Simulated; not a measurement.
# BiB: how the settings move a single-point run

How sensitive is a single-point run of BiB to its settings? A reference run comes first, then six runs with altered input. The cell is built on a prototype (CsCl type) and needn't be the phase found in nature.

Method: reference: DFT, PBE, plane waves, PAW.

7 further runs of the same task are left out: 5 for a known fault of the program, 1 that didn't finish, 1 set aside as unsound or not needed.

## Step 1: The structure to begin with

Symmetry: Pm-3m, No. 221, cubic system. Conventional cell: a = 3.370 Å, b = 3.370 Å, c = 3.370 Å, α = 90.00°, β = 90.00°, γ = 90.00°. B (site symmetry m-3m) is surrounded by 8 Bi at 2.92 Å. Bi (site symmetry m-3m) is surrounded by 8 B at 2.92 Å.

Structure file:

```cif
data_structure
_symmetry_space_group_name_H-M 'P 1'
_symmetry_Int_Tables_number 1
_cell_length_a 3.3701
_cell_length_b 3.3701
_cell_length_c 3.3701
_cell_angle_alpha 90.000
_cell_angle_beta 90.000
_cell_angle_gamma 90.000
_cell_volume 38.28
loop_
_atom_site_label
_atom_site_type_symbol
_atom_site_fract_x
_atom_site_fract_y
_atom_site_fract_z
_atom_site_occupancy
B1 B 0.00000 0.00000 0.00000 1
Bi1 Bi 0.50000 0.50000 0.50000 1
```

## Step 2: Baseline

Contents of input.yaml:

```yaml
crystal:
  lattice:
    - [3.3701290311, 0.0, 0.0]
    - [0.0, 3.3701290311, 0.0]
    - [0.0, 0.0, 3.3701290311]
  atoms:
    - { symbol: B, position: [0.0, 0.0, 0.0] }
    - { symbol: Bi, position: [0.5, 0.5, 0.5] }
kpoints:
  mp_grid: { grid: [6, 6, 6] }
hamiltonian:
  xc: pbe
scf:
  occupations: { method: fermi_dirac, width: 0.02 }
  n_extra_bands: 4
output:
  forces: true
  stress: true
  eigenvalues: true
```

Command:

```
$ dft run input.yaml --threads 4 --pin off --max-ram 3686MiB --backend cpu --events-out ev --progress --plain --runs-dir out
```

From the output:

```text
[...]
Basis set: ecut = 420 eV, 739 PW (Γ), exchange–correlation on 48×48×48 points (8 copies of the dense FFT grid, shifted against one another)
[...]
k-points: 20 of 216
[...]
SCF iter   1: F=—  HF=-12549.340384 eV  |F-HF|=—  |Δ(HF+E_count)|=         —  Δρ=1.48e-3  dr2=8.49e-4  ethr=1.77e-3  ⟨swp⟩=6.2  Hψ=1400  notcnv=0
preconditioner: auto → none  [insulator: Δε(μ)=0.086 eV  Ē_g=18.604 eV  σ=0.020 eV  W_gap=0.79  n_scr=6 (ndim 8)  ℏωp=25.5 eV  f_vac=0.000  D(μ)=1.78/eV (n_scr^D=18)  ε∞_Penn≈2.9]
SCF iter   2: F=—  HF=-12549.339965 eV  |F-HF|=—  |Δ(HF+E_count)|=   4.18e-4  Δρ=7.10e-4  dr2=1.11e-4  ethr=4.72e-6  ⟨swp⟩=2.3  Hψ=681  notcnv=0  defer=5
[...]
SCF iter   5: F=-12549.340012 eV  HF=-12549.340012 eV  |F-HF|=1.33e-9  |Δ(HF+E_count)|=   4.55e-8  Δρ=3.44e-6  dr2=3.14e-9  ethr=1.35e-9  ⟨swp⟩=2.0  Hψ=426  notcnv=0  defer=5
SCF iter   6: F=-12549.340012 eV  HF=-12549.340012 eV  |F-HF|=8.73e-11  |Δ(HF+E_count)|=  9.73e-10  Δρ=6.15e-7  dr2=9.82e-11  ethr=1.75e-11  ⟨swp⟩=2.6  Hψ=947  notcnv=0
[...]
SCF converged after 6 iterations
Free energy (F): -12549.340012 eV
[...]
E sigma→0 (E₀):  -12549.338675 eV
[...]
Fermi energy:    11.206963 eV
[...]
  P = ⅓ Tr σ = -0.4579 GPa (-4.579 kbar)
[...]
```

It took 0.36 s on 4 threads of Arm Neoverse V1, shared host; peak memory 0.24 GiB.

## Step 3: Changing settings: xc lda

input.yaml, as its differences from that of step 2:

```diff
@@ -11,3 +11,3 @@
 hamiltonian:
-  xc: pbe
+  xc: lda
 scf:
```

Command:

```
$ dft run input.yaml --threads 4 --pin off --max-ram 3686MiB --backend cpu --events-out ev --progress --plain --runs-dir out
```

The program printed:

```text
Warning: RAYON_NUM_THREADS=4 ignored (pool sized by the plan → 4); use --threads N
scf.n_extra_bands = 4 over 9 filled bands (N_el = 18.0): the run solves 13 bands
Engine: dft, aarch64-unknown-linux-gnu
Pseudopotentials: kind: paw
Pseudopotential: B, paw, valence charge 3, recommended cutoff 420 eV (normal), B.paw
Pseudopotential: Bi, paw, valence charge 15, recommended cutoff 420 eV (normal), Bi.paw
Functional definition: SPW92
  exchange = slater_x
  correlation = pw_c
Crystal: 2 atoms, lattice volume = 38.277 Å³
Basis set: ecut = 420 eV, 739 PW (Γ)
Bands: 13, of which v1, the nominal top of the filled ones, is band 9 counted from 1 (8 counted from 0)
Symmetry: 48 space group operations
Space group: Pm-3m (ITA 221), of the structure as read, at distance tolerance 3.4e-5 Å
k-points: 20 of 216
Non-local potential: B, projectors of the file, l = 0: 2, l = 1: 2, l = 2: 1
Non-local potential: Bi, projectors of the file, l = 0: 2, l = 1: 2, l = 2: 2, l = 3: 2
PAW form: soft (Blöchl's): semilocal exchange-correlation on the pseudo side does not see the compensation charge
PAW frozen core: B, regenerated for the run's functional, and the local potential with it (the file was generated under x = pbe(κ = 0.804, μ = 0.2195149727645171), c = pbe(β = 0.06672455060314922))
PAW frozen core: Bi, regenerated for the run's functional, and the local potential with it (the file was generated under x = pbe(κ = 0.804, μ = 0.2195149727645171), c = pbe(β = 0.06672455060314922))
PAW one-centre angular grid: B, 110 points (default); XC on 64 Gauss nodes
PAW one-centre angular grid: Bi, 590 points (default); XC on 64 Gauss nodes
Initial density: superposition of atomic densities (neutral atoms: chi_scale 0, normalization atom), corrected by the library's trained network
Initial wavefunctions: pseudopotential atomic-orbital guess
Functional: x = slater, c = lda
SCF iter   1: F=—  HF=-12232.404310 eV  |F-HF|=—  |Δ(HF+E_count)|=         —  Δρ=6.04e-3  dr2=2.51e-2  ethr=1.77e-3  ⟨swp⟩=6.2  Hψ=1396  notcnv=0
preconditioner: auto → none  [metal: Δε(μ)=0.039 eV  Ē_g=18.541 eV  σ=0.020 eV  W_gap=0.45  n_scr=6 (ndim 8)  ℏωp=25.5 eV  f_vac=0.000  D(μ)=2.73/eV (n_scr^D=26)  sad-step TF]
SCF iter   2: F=—  HF=-12232.400442 eV  |F-HF|=—  |Δ(HF+E_count)|=   3.87e-3  Δρ=4.36e-3  dr2=1.36e-2  ethr=1.40e-4  ⟨swp⟩=1.3  Hψ=431  notcnv=0
SCF iter   3: F=—  HF=-12232.396692 eV  |F-HF|=—  |Δ(HF+E_count)|=   3.75e-3  Δρ=1.10e-3  dr2=9.05e-4  ethr=7.56e-5  ⟨swp⟩=2.0  Hψ=336  notcnv=0  defer=4
SCF iter   4: F=—  HF=-12232.396550 eV  |F-HF|=—  |Δ(HF+E_count)|=   1.42e-4  Δρ=7.31e-4  dr2=2.05e-4  ethr=5.03e-6  ⟨swp⟩=2.0  Hψ=510  notcnv=0  defer=5
SCF iter   5: F=—  HF=-12232.396446 eV  |F-HF|=—  |Δ(HF+E_count)|=   1.03e-4  Δρ=6.99e-5  dr2=1.80e-6  ethr=1.14e-6  ⟨swp⟩=2.0  Hψ=399  notcnv=0  defer=5
SCF iter   6: F=—  HF=-12232.396458 eV  |F-HF|=—  |Δ(HF+E_count)|=   1.16e-5  Δρ=7.04e-6  dr2=2.32e-8  ethr=5.56e-10  ⟨swp⟩=5.2  Hψ=1444  notcnv=0
SCF iter   7: F=-12232.396458 eV  HF=-12232.396458 eV  |F-HF|=4.73e-11  |Δ(HF+E_count)|=   6.14e-9  Δρ=5.19e-7  dr2=6.64e-11  ethr=1.29e-10  ⟨swp⟩=2.0  Hψ=877  notcnv=0
SCF 1 converged in 7 iterations: F = -12232.396458 eV  dr2 = 6.64e-11
SCF converged after 7 iterations
Free energy (F): -12232.396458 eV
Harris-Foulkes:  -12232.396458 eV  (|F-HF|=4.73e-11)
Internal energy: -12232.393036 eV  (E = F + TS)
E sigma→0 (E₀):  -12232.394747 eV
Entropy (-TS):   -0.003422 eV (-1.711 meV/atom)
Fermi energy:    10.917425 eV
--- Per-component energies (eV) ---
  E_band       = -70.166701
  E_kinetic    = 340.342719
  E_local      = -1431.320416  (includes V_loc(G=0)·N_el)
  E_nonlocal   = 580.047470
  E_hartree    = 456.106530
  E_xc         = -180.035809
  E_vxc        = -179.493914  (∫ρ·V_xc dr)
  E_paw        = -10424.992399  (= ΣΔE_a)
  E_vpaw       = -291.955411  (= ΣTr[D̂ρ^β])
  E_aug_tail   = -0.000505  (compensation charges beyond the density's cutoff)
  E_ewald      = -1572.581575
  E_core_change = 0.040949  (= ΣΔE_core)
  E_smearing   = -0.003422  (= −TS)
  E_closure    = 0.000000  (closes the sum)
  Σ components = -12232.396458   (vs F -12232.396458, Δ=0.00e0)
--- Forces (eV/Å), atoms counted from 1 ---
  atom   1  B     -0.00000000     0.00000000     0.00000000
  atom   2  Bi     0.00000000    -0.00000000    -0.00000000
  max |Σ_I F_I| component: 2.10e-29 eV/Å
--- Stress (GPa, compression-positive) ---
       -5.330888      -0.000000       0.000000
        0.000000      -5.330888      -0.000000
        0.000000      -0.000000      -5.330888
  P = ⅓ Tr σ = -5.3309 GPa (-53.309 kbar)
--- Band table (eV; the first three rows and the last of 20) ---
  k-point 0: bands = ["-11.8064", "-11.8064", "-11.5606", "-11.5606", "-11.5606", "-2.7692", "8.6969", "10.5577", "10.5577", "10.5577", "17.0289", "17.0289", "18.7191"]
  k-point 1: bands = ["-11.8037", "-11.7565", "-11.5772", "-11.5772", "-11.5592", "-2.4322", "6.9765", "10.9428", "10.9428", "11.0688", "17.0177", "17.2948", "17.9460"]
  k-point 2: bands = ["-11.7985", "-11.6567", "-11.6101", "-11.6101", "-11.5563", "-1.5060", "4.3519", "11.9320", "12.0337", "12.0337", "15.1328", "16.0878", "16.0878"]
  k-point 19: bands = ["-11.7007", "-11.7007", "-11.7007", "-11.4772", "-11.4772", "2.7180", "7.3416", "9.0155", "9.0155", "9.0155", "10.1498", "10.1498", "10.1498"]
```

Run time: 0.45 s. Hardware: 4 threads of Arm Neoverse V1, shared host; peak memory 0.23 GiB.

A change of functional puts the total energy on another scale; the pressure goes from -0.5 to -5.3 GPa. At this fixed cell a lower pressure means that this functional prefers a smaller volume than the reference.

## Step 4: Changing settings: occupations.method cold, occupations.width 0.5

input.yaml, as its differences from that of step 2:

```diff
@@ -13,3 +13,3 @@
 scf:
-  occupations: { method: fermi_dirac, width: 0.02 }
+  occupations: { method: cold, width: 0.5 }
   n_extra_bands: 4
```

Command:

```
$ dft run input.yaml --threads 4 --pin off --max-ram 3686MiB --backend cpu --events-out ev --progress --plain --runs-dir out
```

The program printed:

```text
Warning: RAYON_NUM_THREADS=4 ignored (pool sized by the plan → 4); use --threads N
scf.n_extra_bands = 4 over 9 filled bands (N_el = 18.0): the run solves 13 bands
Engine: dft, aarch64-unknown-linux-gnu
Pseudopotentials: kind: paw
Pseudopotential: B, paw, valence charge 3, recommended cutoff 420 eV (normal), B.paw
Pseudopotential: Bi, paw, valence charge 15, recommended cutoff 420 eV (normal), Bi.paw
Functional definition: PBE
  parameter kappa = 0.804
  parameter beta = 0.06672455060314922
  exchange = pbe_x(kappa = kappa, mu = beta*pi^2/3)
  correlation = pbe_c(beta = beta)
Crystal: 2 atoms, lattice volume = 38.277 Å³
Basis set: ecut = 420 eV, 739 PW (Γ), exchange–correlation on 48×48×48 points (8 copies of the dense FFT grid, shifted against one another)
Bands: 13, of which v1, the nominal top of the filled ones, is band 9 counted from 1 (8 counted from 0)
Symmetry: 48 space group operations
Space group: Pm-3m (ITA 221), of the structure as read, at distance tolerance 3.4e-5 Å
k-points: 20 of 216
Non-local potential: B, projectors of the file, l = 0: 2, l = 1: 2, l = 2: 1
Non-local potential: Bi, projectors of the file, l = 0: 2, l = 1: 2, l = 2: 2, l = 3: 2
PAW form: soft (Blöchl's): semilocal exchange-correlation on the pseudo side does not see the compensation charge
PAW one-centre angular grid: B, 110 points (default); XC on 64 Gauss nodes
PAW one-centre angular grid: Bi, 590 points (default); XC on 64 Gauss nodes
Initial density: superposition of atomic densities (neutral atoms: chi_scale 0, normalization atom), corrected by the library's trained network
Initial wavefunctions: pseudopotential atomic-orbital guess
Functional: x = pbe(κ = 0.804, μ = 0.2195149727645171), c = pbe(β = 0.06672455060314922)
SCF iter   1: F=—  HF=-12549.331268 eV  |F-HF|=—  |Δ(HF+E_count)|=         —  Δρ=1.39e-3  dr2=9.37e-4  ethr=1.77e-3  ⟨swp⟩=5.1  Hψ=1253  notcnv=0
preconditioner: auto → none  [metal: Δε(μ)=0.014 eV  Ē_g=18.564 eV  σ=0.500 eV  W_gap=0.02  n_scr=6 (ndim 8)  ℏωp=25.5 eV  f_vac=0.000  D(μ)=1.26/eV (n_scr^D=6)  sad-step TF]
SCF iter   2: F=—  HF=-12549.330826 eV  |F-HF|=—  |Δ(HF+E_count)|=   4.43e-4  S|Δr|=    0.00e0  Δρ=8.60e-4  dr2=3.44e-4  ethr=5.21e-6  ⟨swp⟩=2.2  Hψ=603  notcnv=0
SCF iter   3: F=—  HF=-12549.330853 eV  |F-HF|=—  |Δ(HF+E_count)|=   2.72e-5  S|Δr|=    0.00e0  Δρ=2.80e-4  dr2=3.39e-5  ethr=1.91e-6  ⟨swp⟩=1.4  Hψ=302  notcnv=0
SCF iter   4: F=—  HF=-12549.330761 eV  |F-HF|=—  |Δ(HF+E_count)|=   9.22e-5  S|Δr|=    0.00e0  Δρ=1.02e-4  dr2=2.31e-6  ethr=1.88e-7  ⟨swp⟩=2.1  Hψ=401  notcnv=0
SCF iter   5: F=-12549.330760 eV  HF=-12549.330760 eV  |F-HF|=1.17e-8  |Δ(HF+E_count)|=   4.05e-7  S|Δr|=    0.00e0  Δρ=1.15e-5  dr2=2.71e-8  ethr=5.56e-10  ⟨swp⟩=5.2  Hψ=1510  notcnv=0
SCF 1 converged in 5 iterations: F = -12549.330760 eV  dr2 = 2.71e-8
SCF converged after 5 iterations
Stability not checked: this state was not tested for a lower state beside it, because cold or Methfessel-Paxton smearing, or corrected tetrahedra, fill the levels in a way that the test cannot read (fill_not_monotonic; see scf.lower_state_search)
Free energy (F): -12549.330760 eV
Harris-Foulkes:  -12549.330760 eV  (|F-HF|=1.17e-8)
Internal energy: -12549.356244 eV  (E = F + TS)
E sigma→0 (E₀):  -12549.339255 eV
Entropy (-TS):   0.025484 eV (12.742 meV/atom)
Fermi energy:    11.261956 eV
--- Per-component energies (eV) ---
  E_band       = -66.282036
  E_kinetic    = 339.399457
  E_local      = -1425.653727  (includes V_loc(G=0)·N_el)
  E_nonlocal   = 576.084127
  E_hartree    = 455.817875
  E_xc         = -180.886501
  E_vxc        = -179.057298  (∫ρ·V_xc dr)
  E_paw        = -10741.535483  (= ΣΔE_a)
  E_vpaw       = -288.695342  (= ΣTr[D̂ρ^β])
  E_aug_tail   = -0.000418  (compensation charges beyond the density's cutoff)
  E_ewald      = -1572.581575
  E_smearing   = 0.025484  (= −TS)
  E_closure    = -0.000000  (closes the sum)
  Σ components = -12549.330760   (vs F -12549.330760, Δ=0.00e0)
--- Forces (eV/Å), atoms counted from 1 ---
  atom   1  B     -0.00000000    -0.00000000     0.00000000
  atom   2  Bi     0.00000000     0.00000000    -0.00000000
  max |Σ_I F_I| component: 8.35e-30 eV/Å
--- Stress (GPa, compression-positive) ---
       -0.371976      -0.000000       0.000000
       -0.000000      -0.371976       0.000000
        0.000000       0.000000      -0.371976
  P = ⅓ Tr σ = -0.3720 GPa (-3.720 kbar)
--- Band table (eV; the first three rows and the last of 20) ---
  k-point 0: bands = ["-11.6478", "-11.6478", "-11.4036", "-11.4036", "-11.4036", "-2.4275", "8.9066", "10.8660", "10.8660", "10.8660", "17.2514", "17.2514", "19.1377"]
  k-point 1: bands = ["-11.6452", "-11.5987", "-11.4199", "-11.4199", "-11.4022", "-2.0866", "7.2132", "11.2510", "11.2510", "11.3423", "17.3575", "17.5185", "18.3447"]
  k-point 2: bands = ["-11.6400", "-11.5006", "-11.4521", "-11.4521", "-11.3994", "-1.1439", "4.5836", "12.2049", "12.3399", "12.3399", "15.4493", "16.4568", "16.4568"]
  k-point 19: bands = ["-11.5410", "-11.5410", "-11.5410", "-11.3247", "-11.3247", "3.1737", "7.4603", "9.3583", "9.3583", "9.3583", "10.3926", "10.3926", "10.3926"]
```

It took 0.36 s on 4 threads of Arm Neoverse V1, shared host; peak memory 0.24 GiB.

Changing the smearing hardly moves the energy: -0.3 meV/atom. Cost: 5 SCF cycles against 6.

## Step 5: The same system, input altered

input.yaml, as its differences from that of step 2:

```diff
@@ -15,2 +15,4 @@
   n_extra_bands: 4
+  convergence: { dr2_threshold: 0.0001 }
+  max_iter: 98
 output:
```

Command:

```
$ dft run input.yaml --threads 4 --pin off --max-ram 3686MiB --backend cpu --events-out ev --progress --plain --runs-dir out
```

The program printed:

```text
Warning: scf.convergence.dr2_threshold = 1e-4 eV is looser than this run's default, which is 1e-7 eV or tighter. The error in the forces grows as the threshold's square root, so leave the key out unless less accurate forces are enough
Warning: output.stress: scf.convergence.dr2_threshold = 1e-4 eV is looser than the 2e-10 eV advised for a printed stress (1e-10 eV for each atom of the cell: 2). What an SCF threshold leaves in a stress goes as its square root, and in the free energy as the threshold itself, and one threshold admits the most on a small cell: of the crystals measured, under no hybrid functional and no lock of the moments, on runs that ended without the residual-converged pass, on stresses that held no estimate of that error, the worst erred by over 100 MPa in a component at 1e-7 eV an atom and by under 5 at 1e-10. Set scf.convergence.dr2_threshold to 2e-10 eV or tighter. The threshold is an SCF's pass mark: one that does not reach it within its budget of iterations ends unconverged, or closes short of it on a stop that the run arms, and scf.convergence.dr2_threshold's page says what that costs each kind of run
Warning: RAYON_NUM_THREADS=4 ignored (pool sized by the plan → 4); use --threads N
scf.n_extra_bands = 4 over 9 filled bands (N_el = 18.0): the run solves 13 bands
Engine: dft, aarch64-unknown-linux-gnu
Pseudopotentials: kind: paw
Pseudopotential: B, paw, valence charge 3, recommended cutoff 420 eV (normal), B.paw
Pseudopotential: Bi, paw, valence charge 15, recommended cutoff 420 eV (normal), Bi.paw
Functional definition: PBE
  parameter kappa = 0.804
  parameter beta = 0.06672455060314922
  exchange = pbe_x(kappa = kappa, mu = beta*pi^2/3)
  correlation = pbe_c(beta = beta)
Crystal: 2 atoms, lattice volume = 38.277 Å³
Basis set: ecut = 420 eV, 739 PW (Γ), exchange–correlation on 48×48×48 points (8 copies of the dense FFT grid, shifted against one another)
Bands: 13, of which v1, the nominal top of the filled ones, is band 9 counted from 1 (8 counted from 0)
Symmetry: 48 space group operations
Space group: Pm-3m (ITA 221), of the structure as read, at distance tolerance 3.4e-5 Å
k-points: 20 of 216
Non-local potential: B, projectors of the file, l = 0: 2, l = 1: 2, l = 2: 1
Non-local potential: Bi, projectors of the file, l = 0: 2, l = 1: 2, l = 2: 2, l = 3: 2
PAW form: soft (Blöchl's): semilocal exchange-correlation on the pseudo side does not see the compensation charge
PAW one-centre angular grid: B, 110 points (default); XC on 64 Gauss nodes
PAW one-centre angular grid: Bi, 590 points (default); XC on 64 Gauss nodes
Initial density: superposition of atomic densities (neutral atoms: chi_scale 0, normalization atom), corrected by the library's trained network
Initial wavefunctions: pseudopotential atomic-orbital guess
Functional: x = pbe(κ = 0.804, μ = 0.2195149727645171), c = pbe(β = 0.06672455060314922)
SCF iter   1: F=—  HF=-12549.340384 eV  |F-HF|=—  |Δ(HF+E_count)|=         —  Δρ=1.48e-3  dr2=8.49e-4  ethr=1.77e-3  ⟨swp⟩=6.2  Hψ=1400  notcnv=0
preconditioner: auto → none  [insulator: Δε(μ)=0.086 eV  Ē_g=18.604 eV  σ=0.020 eV  W_gap=0.79  n_scr=6 (ndim 8)  ℏωp=25.5 eV  f_vac=0.000  D(μ)=1.78/eV (n_scr^D=18)  ε∞_Penn≈2.9]
SCF iter   2: F=—  HF=-12549.339930 eV  |F-HF|=—  |Δ(HF+E_count)|=   4.53e-4  Δρ=7.10e-4  dr2=1.11e-4  ethr=4.72e-6  ⟨swp⟩=2.3  Hψ=681  notcnv=0  defer=5
iter 3 did not close the SCF: its close was put off for the readings that it lacked (scf_convergence_deferred on its scf_iter line)
SCF iter   3: F=-12549.340011 eV  HF=-12549.339997 eV  |F-HF|=1.38e-5  |Δ(HF+E_count)|=   6.64e-5  Δρ=2.56e-4  dr2=1.50e-5  ethr=6.15e-7  ⟨swp⟩=2.0  Hψ=437  notcnv=0  defer=5
iter 4 did not close the SCF: its close was put off for the readings that it lacked (scf_convergence_deferred on its scf_iter line)
SCF iter   4: F=-12549.340012 eV  HF=-12549.340012 eV  |F-HF|=4.02e-8  |Δ(HF+E_count)|=   1.53e-5  Δρ=3.59e-5  dr2=2.46e-7  ethr=8.36e-8  ⟨swp⟩=2.0  Hψ=316  notcnv=0  defer=5
iter 5 did not close the SCF: its close was put off for the readings that it lacked (scf_convergence_deferred on its scf_iter line)
SCF iter   5: F=-12549.340012 eV  HF=-12549.340012 eV  |F-HF|=1.53e-9  |Δ(HF+E_count)|=   4.26e-8  Δρ=3.56e-6  dr2=3.30e-9  ethr=1.37e-9  ⟨swp⟩=2.0  Hψ=427  notcnv=0  defer=5
SCF iter   6: F=-12549.340012 eV  HF=-12549.340012 eV  |F-HF|=8.91e-11  |Δ(HF+E_count)|=  8.00e-11  Δρ=6.33e-7  dr2=1.03e-10  ethr=1.83e-11  ⟨swp⟩=1.6  Hψ=808  notcnv=0
SCF 1 converged in 6 iterations: F = -12549.340012 eV  dr2 = 1.03e-10
SCF converged after 6 iterations
Free energy (F): -12549.340012 eV
Harris-Foulkes:  -12549.340012 eV  (|F-HF|=8.91e-11)
Internal energy: -12549.337338 eV  (E = F + TS)
E sigma→0 (E₀):  -12549.338675 eV
Entropy (-TS):   -0.002674 eV (-1.337 meV/atom)
Fermi energy:    11.206963 eV
--- Per-component energies (eV) ---
  E_band       = -66.351230
  E_kinetic    = 339.315696
  E_local      = -1425.564951  (includes V_loc(G=0)·N_el)
  E_nonlocal   = 576.180587
  E_hartree    = 455.746643
  E_xc         = -180.817448
  E_vxc        = -178.974695  (∫ρ·V_xc dr)
  E_paw        = -10741.615872  (= ΣΔE_a)
  E_vpaw       = -288.801120  (= ΣTr[D̂ρ^β])
  E_aug_tail   = -0.000418  (compensation charges beyond the density's cutoff)
  E_ewald      = -1572.581575
  E_smearing   = -0.002674  (= −TS)
  E_closure    = -0.000000  (closes the sum)
  Σ components = -12549.340012   (vs F -12549.340012, Δ=0.00e0)
--- Forces (eV/Å), atoms counted from 1 ---
  atom   1  B     -0.00000000    -0.00000000    -0.00000000
  atom   2  Bi     0.00000000    -0.00000000    -0.00000000
  max |Σ_I F_I| component: 7.14e-29 eV/Å
--- Stress (GPa, compression-positive) ---
       -0.457836       0.000000       0.000000
       -0.000000      -0.457836       0.000000
        0.000000       0.000000      -0.457836
  P = ⅓ Tr σ = -0.4578 GPa (-4.578 kbar)
--- Band table (eV; the first three rows and the last of 20) ---
  k-point 0: bands = ["-11.6550", "-11.6550", "-11.4115", "-11.4115", "-11.4115", "-2.4299", "8.9054", "10.8655", "10.8655", "10.8655", "17.2495", "17.2495", "19.1361"]
  k-point 1: bands = ["-11.6524", "-11.6060", "-11.4278", "-11.4278", "-11.4101", "-2.0890", "7.2122", "11.2505", "11.2505", "11.3412", "17.3561", "17.5166", "18.3433"]
  k-point 2: bands = ["-11.6473", "-11.5079", "-11.4600", "-11.4600", "-11.4073", "-1.1466", "4.5828", "12.2037", "12.3395", "12.3395", "15.4479", "16.4554", "16.4554"]
  k-point 19: bands = ["-11.5488", "-11.5488", "-11.5488", "-11.3321", "-11.3321", "3.1696", "7.4608", "9.3560", "9.3560", "9.3560", "10.3925", "10.3925", "10.3925"]
```

It took 0.37 s on 4 threads of Arm Neoverse V1, shared host; peak memory 0.24 GiB.

## Step 6: Checking the result

This run ends as converged, with warnings (force scf threshold loose, stress scf threshold loose). Its log warns: «scf.convergence.dr2_threshold = 1e-4 eV is looser than this run's default, which is 1e-7 eV or tighter. The error in the forces grows as the threshold's square root ...»

The threshold asked is loose, but the program put off the close and ended at dr2 = 1.0e-10, so little accuracy was lost here.

To undo it: delete scf.convergence.dr2_threshold (the default then holds).

Energy and cycle count are those of the reference, so the change (convergence setting) left the result and the number of cycles as they were.

[end of part 1 of 2]
